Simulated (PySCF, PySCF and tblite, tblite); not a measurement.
# C₆H₅BBrCl: telling isomers apart by computed NMR, part 4 of 4

PySCF and tblite. Atoms count from 0. Earlier steps stand in the parts before.

### Step 18. Shieldings, isomer B, conformer 3: B97-2/pcSseg-1 in acetone

The job: settings as JSON, then the geometry in Å.

```
{"job": {"xc": "B97-2", "basis": "pcSseg-1", "solvent": "acetone", "kind": "nmr", "pop": false}, "charge": 0, "multiplicity": 1}
C     -1.730156     0.788638    -0.296666
C     -1.918010    -0.485177    -0.638468
C     -1.078029    -1.606302    -0.288654
C      0.166439    -1.592921     0.231439
C      0.937148    -0.468898     0.530076
C      1.684531     0.449987     0.811262
B      2.570210     1.601084     1.146772
Cl     2.095101     3.222125     0.767776
Br     4.234452     1.294017     1.997370
H     -0.897440     1.103900     0.306685
H     -2.420250     1.554611    -0.607016
H     -2.791876    -0.747053    -1.222967
H     -1.512133    -2.578413    -0.487201
H      0.659335    -2.536071     0.438463
```

What it wrote:

```text
coarse grid: 62272 points
cycle   1  E = -3291.0995335205  dE =  9.948e-02  |g| = 7.173e-01  |ddm| = 4.247e+00
cycle   2  E = -3291.1008486519  dE = -1.315e-03  |g| = 4.774e-01  |ddm| = 8.009e-01
cycle   3  E = -3291.1422570717  dE = -4.141e-02  |g| = 1.456e-01  |ddm| = 5.099e-01
cycle   4  E = -3291.1474101554  dE = -5.153e-03  |g| = 4.273e-02  |ddm| = 1.622e-01
cycle   5  E = -3291.1478216908  dE = -4.115e-04  |g| = 1.379e-02  |ddm| = 4.130e-02
cycle   6  E = -3291.1478669488  dE = -4.526e-05  |g| = 5.627e-03  |ddm| = 1.668e-02
cycle   7  E = -3291.1478747083  dE = -7.760e-06  |g| = 1.504e-03  |ddm| = 5.543e-03
final grid: 130136 points
cycle   8  E = -3291.1478058097  dE =  1.136e-06  |g| = 2.623e-03  |ddm| = 4.792e-03
cycle   9  E = -3291.1478007390  dE =  5.071e-06  |g| = 5.137e-03  |ddm| = 6.067e-03
cycle  10  E = -3291.1478074901  dE = -6.751e-06  |g| = 5.843e-04  |ddm| = 4.258e-03
cycle  11  E = -3291.1478075821  dE = -9.208e-08  |g| = 5.206e-05  |ddm| = 4.911e-04
cycle  12  E = -3291.1478075828  dE = -6.758e-10  |g| = 1.045e-05  |ddm| = 6.476e-05
converged SCF energy = -3291.1478075828

GIAO shielding tensors (ppm)
atom      isotropic    diamagn.    paramagn.     s11        s22        s33       span
  0 C       50.492     258.898    -208.406    -65.083     46.270    170.290    235.372
  1 C       49.827     256.011    -206.184    -64.450     55.057    158.875    223.324
  2 C       31.548     255.423    -223.875    -92.330     24.817    162.156    254.486
  3 C       78.585     258.719    -180.134    -12.115     86.933    160.938    173.053
  4 C       62.044     260.075    -198.032    -14.109      2.029    198.211    212.320
  5 C       75.865     261.611    -185.746      4.908     21.635    201.052    196.143
  6 B       57.143     194.789    -137.645     30.861     45.393     95.175     64.314
  7 Cl     673.259    1148.245    -474.986    386.116    735.557    898.104    511.988
  8 Br    2092.561    3122.578   -1030.017   1454.869   2400.575   2422.238    967.369
  9 H       24.233      34.193      -9.960     20.505     24.963     27.231      6.726
 10 H       25.328      29.639      -4.310     23.276     24.903     27.806      4.530
 11 H       25.010      29.331      -4.321     22.820     24.514     27.696      4.876
 12 H       24.604      29.659      -5.054     22.843     23.035     27.934      5.091
 13 H       25.513      29.905      -4.393     21.525     26.477     28.536      7.011
```

It took 34 s on 1 thread of Arm Neoverse V1, shared host; peak memory 1.1 GiB.

Key values: HOMO -6.76 eV, LUMO -2.83 eV; dipole 4.37 D.

### Step 19. Single-point energy, isomer B, conformer 3: HF/pcseg-1 in acetone

The job, as its differences from that of step 18:

```diff
@@ -1,2 +1,2 @@
-{"job": {"xc": "B97-2", "basis": "pcSseg-1", "solvent": "acetone", "kind": "nmr", "pop": false}, "charge": 0, "multiplicity": 1}
+{"job": {"xc": "HF", "basis": "pcseg-1", "solvent": "acetone", "kind": "sp"}, "charge": 0, "multiplicity": 1}
 C     -1.730156     0.788638    -0.296666
```

What it wrote:

```text
final grid: 130136 points
cycle   1  E = -3286.1554590037  dE =  1.123e+00  |g| = 5.639e-01  |ddm| = 4.455e+00
cycle   2  E = -3286.2675263568  dE = -1.121e-01  |g| = 2.101e-01  |ddm| = 1.100e+00
cycle   3  E = -3286.2817903095  dE = -1.426e-02  |g| = 6.466e-02  |ddm| = 5.042e-01
cycle   4  E = -3286.2837652240  dE = -1.975e-03  |g| = 1.500e-02  |ddm| = 1.409e-01
cycle   5  E = -3286.2838799401  dE = -1.147e-04  |g| = 7.446e-03  |ddm| = 3.229e-02
cycle   6  E = -3286.2839229207  dE = -4.298e-05  |g| = 3.405e-03  |ddm| = 1.565e-02
cycle   7  E = -3286.2839388012  dE = -1.588e-05  |g| = 1.812e-03  |ddm| = 1.043e-02
cycle   8  E = -3286.2839444688  dE = -5.668e-06  |g| = 8.642e-04  |ddm| = 6.554e-03
cycle   9  E = -3286.2839462540  dE = -1.785e-06  |g| = 3.519e-04  |ddm| = 4.404e-03
cycle  10  E = -3286.2839465296  dE = -2.755e-07  |g| = 1.367e-04  |ddm| = 1.928e-03
cycle  11  E = -3286.2839465572  dE = -2.758e-08  |g| = 3.610e-05  |ddm| = 6.524e-04
cycle  12  E = -3286.2839465586  dE = -1.452e-09  |g| = 1.291e-05  |ddm| = 1.289e-04
cycle  13  E = -3286.2839465587  dE = -1.146e-10  |g| = 4.865e-06  |ddm| = 3.795e-05
converged SCF energy = -3286.2839465587
```

Wall time 6.3 s (1 thread of Arm Neoverse V1, shared host); peak memory 0.58 GiB.

This run: HOMO -8.90 eV, LUMO 0.56 eV; dipole 4.52 D.

### Step 20. The ensemble, isomer B: properties at B97-2/pcSseg-1 in acetone

The job: settings as JSON, then the geometry in Å.

```
{"job": {"study": "conf", "smiles": "C=C/C=C\\C#CB(Cl)Br", "search": {"seed": 5503, "n_embed": 60, "ff_keep": 14, "window": 2.5, "nmax": 5, "temps": [250, 298.15, 350], "t_ref": 298.15, "order": 0.002}, "level": {"nmr": {"xc": "B97-2", "basis": "pcSseg-1", "solvent": "acetone"}, "sp": {"xc": "HF", "basis": "pcseg-1", "solvent": "acetone"}, "change": "B97-2/pcSseg-1; solvent acetone; energies HF/pcseg-1"}, "kind": "conf"}, "charge": 0, "multiplicity": 1}
C     -2.622933     0.540978     1.190594
C     -1.434410     0.192068     0.699742
C     -0.970488    -1.168352     0.664671
C      0.224971    -1.548478     0.168451
C      1.152309    -0.652603    -0.367395
C      1.968565     0.119116    -0.835002
B      2.923641     1.118341    -1.392071
Cl     4.439037     0.638992    -2.070601
Br     2.457962     2.956457    -1.351872
H     -3.305969    -0.190416     1.591975
H     -2.951198     1.565288     1.206141
H     -0.763132     0.940751     0.300337
H     -1.636416    -1.921910     1.064219
H      0.517382    -2.590706     0.167574
```

What it wrote:

```text
conformer  sym    E(xTB)   E(DFT)   G(298.15 K)  weight  dipole/D
    1     Cs      0.000    0.000    0.000   0.5410    5.443
    2     Cs      0.239    0.126    0.098   0.4582    5.447
    3     C1      2.675    4.492    3.869   0.0008    4.519

mean shielding (ppm) by class
class atoms           250 K   298.15 K      350 K
  0 C  0             49.515     49.517      49.52
  1 C  1             47.168      47.17     47.175
  2 C  2             24.111     24.123      24.14
  3 C  3             76.926     76.927      76.93
  4 C  4             62.899     62.905     62.909
  5 C  5             77.687     77.687     77.685
  6 B  6             57.585     57.585     57.584
  7 Cl 7            676.954    676.902    676.859
  8 Br 8           2100.764   2100.865   2100.931
  9 H  9             25.487     25.486     25.484
 10 H  10            25.495     25.495     25.494
 11 H  11            24.298     24.299       24.3
 12 H  12            24.386     24.386     24.387
 13 H  13            25.668     25.668     25.668
```

Against the first level, at 298 K (shieldings, ppm; largest changes first):

```
atoms  PBE0/pcSseg-1  B97-2/pcSseg-1 in acetone  change
  Br8           2062                       2101     +39
  Cl7            651                        677     +26
   C3           72.4                       76.9    +4.5
   C5           73.4                       77.7    +4.3
   B6           53.7                       57.6    +3.9
   C1           43.7                       47.2    +3.5
   C0           51.8                       49.5    -2.3
   C2           25.6                       24.1    -1.5
   C4           64.2                       62.9    -1.3
  H12          24.70                      24.39   -0.32
```

Weights: from PBE0/pcSseg-1 energies 1: 53 %, 2: 47 %, 3: 0 %; from HF/pcseg-1 in acetone energies 1: 54 %, 2: 46 %, 3: 0 % (with a dispersion term where the level has one and the same thermal terms, so they don't follow from the SCF energies alone).

### Step 21. Assigning the signals

The job: settings as JSON, then the geometry in Å.

```
{"job": {"study": "set", "relation": "E/Z isomers", "members": [{"smiles": "[CH2:1]=[CH:2]/[CH:3]=[CH:4]/[C:5]#[C:6][B:7]([Cl:8])[Br:9]"}, {"smiles": "[CH2:1]=[CH:2]/[CH:3]=[CH:4]\\[C:5]#[C:6][B:7]([Cl:8])[Br:9]"}], "charge": 0, "search": {"seed": 5503, "n_embed": 60, "ff_keep": 14, "window": 2.5, "nmax": 5, "temps": [250, 298.15, 350], "t_ref": 298.15, "order": 0.002}, "level": {"nmr": {"xc": "PBE0", "basis": "pcSseg-1"}}, "dp4": {"C": [1.5, 10], "H": [0.12, 10]}, "second_levels": [{"nmr": {"xc": "B97-2", "basis": "pcSseg-1", "solvent": "acetone"}, "wide": true, "sp": {"xc": "HF", "basis": "pcseg-1", "solvent": "acetone"}, "change": "B97-2/pcSseg-1; solvent acetone; energies HF/pcseg-1"}], "kind": "set"}, "charge": 0, "multiplicity": 1}
C     -3.371618     0.332782    -0.197036
C     -2.321508    -0.412343     0.145998
C     -0.962194    -0.011442    -0.087374
C      0.101170    -0.766132     0.252737
C      1.415560    -0.361143     0.019623
C      2.563071    -0.010169    -0.180871
B      3.955199     0.454777    -0.441277
Cl     5.316001    -0.537055    -0.049926
Br     4.237606     2.161990    -1.213917
H     -4.382091     0.012588    -0.011898
H     -3.249830     1.290292    -0.676170
H     -2.467790    -1.371823     0.625758
H     -0.803745     0.948303    -0.561907
H     -0.030508    -1.731098     0.727429
```

What it wrote:

```text
isomer  G rel   conformers  SMILES
A     0.000      4   C=C/C=C/C#CB(Cl)Br
B     0.030      3   C=C/C=C\C#CB(Cl)Br

signals of isomer B at the second level: probabilities [0.00022, 0.99978]
```

The 2 candidates (E/Z isomers), with energies and dipoles from their ensembles above, at 298 K; shieldings at PBE0/pcSseg-1:

```
isomer              SMILES  conformers    ΔE    ΔG  μ rms (D)
     A  C=C/C=C/C#CB(Cl)Br           4  0.23  0.00       4.20
     B  C=C/C=C\C#CB(Cl)Br           3  0.00  0.03       3.71
```

Energies in kcal/mol.

The signals of isomer B, computed at a second level (B97-2/pcSseg-1 in acetone), stand in for a spectrum. The test takes 6 C values, 5 H values (hydrogens on carbon alone). Each candidate's shieldings are matched to them by assigned atoms (like hydrogens of one group may swap) by a straight-line fit, or by a shift alone where signals are few or close (slope 1; a small slope inflates the errors), and the errors are weighed by Student-t tails (C: width 1.5 ppm, H: width 0.12 ppm).

```
candidate  C slope  C mean error  C largest  H slope  H mean error  H largest  P(C)  P(H)  P(all)
        A     0.93           2.6        4.0     0.85          0.22       0.36   5.3   0.4     0.0
        B     0.90           2.2        3.6     1.09          0.13       0.23  94.7  99.6   100.0
```

Errors in ppm, probabilities in per cent.

### Step 22. Outcome

The summary covers parts 1 to 4.

```
                                          quantity                                                value
                              conformers, isomer A  4; the first in weight is no. 1 (Cs), 50 % at 298 K
                 root-mean-square dipole, isomer A                                               4.20 D
averaged $^{13}$C shifts, isomer A (PBE0/pcSseg-1)         162.8, 144.6, 135.2, 126.0, 117.2, 109.7 ppm
 averaged $^{1}$H shifts, isomer A (PBE0/pcSseg-1)                     7.30, 6.80, 6.06, 5.98, 5.92 ppm
                              conformers, isomer B  3; the first in weight is no. 1 (Cs), 53 % at 298 K
                 root-mean-square dipole, isomer B                                               3.71 D
averaged $^{13}$C shifts, isomer B (PBE0/pcSseg-1)         161.3, 143.2, 135.1, 122.7, 114.5, 113.6 ppm
 averaged $^{1}$H shifts, isomer B (PBE0/pcSseg-1)                     7.61, 7.01, 6.03, 5.98, 5.97 ppm
                             lowest in free energy             A, B, within 0.5 kcal/mol of one another
          signals of B (B97-2/pcSseg-1 in acetone)                                    best fit B, 100 %
```

What this shows: Conformer 1 leads for isomer A with 50 % at 298 K, and its share goes from 50 % at 250 K to 50 % at 350 K. Among conformers of isomer A over 5 %, C2 differs by 0.9 ppm, while the average moves by 0.0 ppm from 250 to 350 K. Spin-orbit coupling is left out, which matters at and beside the heavy atoms. Conformer 1 leads for isomer B with 53 % at 298 K, and its share goes from 54 % at 250 K to 52 % at 350 K. Among conformers of isomer B over 5 %, C2 differs by 1.0 ppm, while the average moves by 0.1 ppm from 250 to 350 K. Between PBE0/pcSseg-1 and B97-2/pcSseg-1 in acetone, Br8 of isomer B changes most, by 39 ppm of raw shielding; the energies behind both averages, dispersion terms included where typed, rank the same conformer first. The test names the right isomer, B, with 100 %. The stand-in spectrum is computed, so it shares geometries and errors with the candidates; a measured one would test harder.
